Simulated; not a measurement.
**Mg8Si4O16 slab, Mg8Si4CO17 slab: relaxing the atoms, phonons and single point**

Method: DFT PBE+D3(BJ), scalar-relativistic, plane waves, PAW, and further levels as typed in the inputs.

## 1. Starting point

The structure is orthorhombic, space group Pmn2_1 (No. 31). Conventional cell: a = 5.980 Å, b = 26.648 Å, c = 4.756 Å, α = 90.00°, β = 90.00°, γ = 90.00°. Mg (site symmetry 1) is surrounded by 6 O at 2.07 to 2.13 Å and 2 Si at 2.70 Å. Around Mg (site symmetry m) lie 6 O at 2.05 to 2.21 Å. Mg (site symmetry m) has 3 O at 2.05 to 2.07 Å as nearest neighbours. Around Si (site symmetry m) lie 4 O at 1.61 to 1.66 Å. Around O (site symmetry m) lie 1 Si at 1.61 Å and 3 Mg at 2.09 to 2.18 Å. O (site symmetry m) is surrounded by 1 Si at 1.61 Å and 2 Mg at 2.09 Å. O (site symmetry m) is surrounded by 1 Si at 1.66 Å and 3 Mg at 2.05 to 2.07 Å.

Structure file:

```cif
data_structure
_symmetry_space_group_name_H-M 'Pmn2_1'
_symmetry_Int_Tables_number 31
_cell_length_a 5.9800
_cell_length_b 26.6477
_cell_length_c 4.7560
_cell_angle_alpha 90.000
_cell_angle_beta 90.000
_cell_angle_gamma 90.000
_cell_volume 757.88
loop_
_atom_site_label
_atom_site_type_symbol
_atom_site_symmetry_multiplicity
_atom_site_Wyckoff_symbol
_atom_site_fract_x
_atom_site_fract_y
_atom_site_fract_z
_atom_site_occupancy
Mg1 Mg 4 b 0.75000 0.40424 0.00000 1
Mg2 Mg 2 a 0.00000 0.51050 0.99150 1
Mg3 Mg 2 a 0.50000 0.68102 0.00850 1
Si1 Si 2 a 0.00000 0.44025 0.42650 1
Si2 Si 2 a 0.50000 0.36824 0.57350 1
O1 O 2 a 0.00000 0.43933 0.76590 1
O2 O 2 a 0.50000 0.36916 0.23410 1
O3 O 2 a 0.00000 0.57550 0.22160 1
O4 O 2 a 0.50000 0.61602 0.77840 1
O5 O 4 b 0.78310 0.46671 0.27750 1
O6 O 4 b 0.28310 0.34177 0.72250 1
```

## 2. Relaxing the atoms: Mg8Si4O16 slab, no spin

Contents of input.yaml:

```yaml
crystal:
  lattice:
    - [4.756, 0.0, 0.0]
    - [0.0, 5.98, 0.0]
    - [0.0, 0.0, 26.6476564]
  atoms:
    - { symbol: Mg, position: [0.0, 0.0, 0.4042411099] }
    - { symbol: Mg, position: [0.5, 0.0, 0.5957588901] }
    - { symbol: Mg, position: [0.0, 0.5, 0.4042411099] }
    - { symbol: Mg, position: [0.5, 0.5, 0.5957588901] }
    - { symbol: Mg, position: [0.9915, 0.25, 0.5104951744] }
    - { symbol: Mg, position: [0.4915, 0.75, 0.4895048256] }
    - { symbol: Mg, position: [0.0085, 0.75, 0.6810226058] }
    - { symbol: Mg, position: [0.5085, 0.25, 0.3189773942] }
    - { symbol: Si, position: [0.4265, 0.25, 0.4402464526] }
    - { symbol: Si, position: [0.9265, 0.75, 0.5597535474] }
    - { symbol: Si, position: [0.5735, 0.75, 0.3682357673] }
    - { symbol: Si, position: [0.0735, 0.25, 0.6317642327] }
    - { symbol: O, position: [0.7659, 0.25, 0.4393271672] }
    - { symbol: O, position: [0.2659, 0.75, 0.5606728328] }
    - { symbol: O, position: [0.2341, 0.75, 0.3691550526] }
    - { symbol: O, position: [0.7341, 0.25, 0.6308449474] }
    - { symbol: O, position: [0.2216, 0.25, 0.5754963089] }
    - { symbol: O, position: [0.7216, 0.75, 0.4245036911] }
    - { symbol: O, position: [0.7784, 0.75, 0.6160214712] }
    - { symbol: O, position: [0.2784, 0.25, 0.3839785288] }
    - { symbol: O, position: [0.2775, 0.0331, 0.4667142098] }
    - { symbol: O, position: [0.7775, 0.9669, 0.5332857902] }
    - { symbol: O, position: [0.7225, 0.5331, 0.34176801] }
    - { symbol: O, position: [0.2225, 0.4669, 0.65823199] }
    - { symbol: O, position: [0.7225, 0.9669, 0.34176801] }
    - { symbol: O, position: [0.2225, 0.0331, 0.65823199] }
    - { symbol: O, position: [0.2775, 0.4669, 0.4667142098] }
    - { symbol: O, position: [0.7775, 0.5331, 0.5332857902] }
scf:
  occupations: { method: gaussian, width: 0.02 }
output:
  forces: true
  write_density: true
  write_potential: true
  elf: true
  volumetric_format: npy
hamiltonian:
  xc: pbe
  dispersion: d3bj
kpoints:
  mp_grid: { grid: [4, 3, 1] }
efield:
  axis: 3
  dipole_correction: true
relax:
  f_tol: 0.015
  max_steps: 80
  constraints: [{ sites: [0, 2, 7, 8, 10, 12, 14, 17, 19, 20, 22, 24, 26] }]
```

The run is started by

```
> dft run input.yaml --threads 8 --pin off --max-ram 12288MiB --backend cpu --events-out ev --progress --plain --runs-dir out
```

What time and memory should one allow on 8 threads of Arm Neoverse V2, shared host?

About 51 s, with a peak of 2.9 GiB.
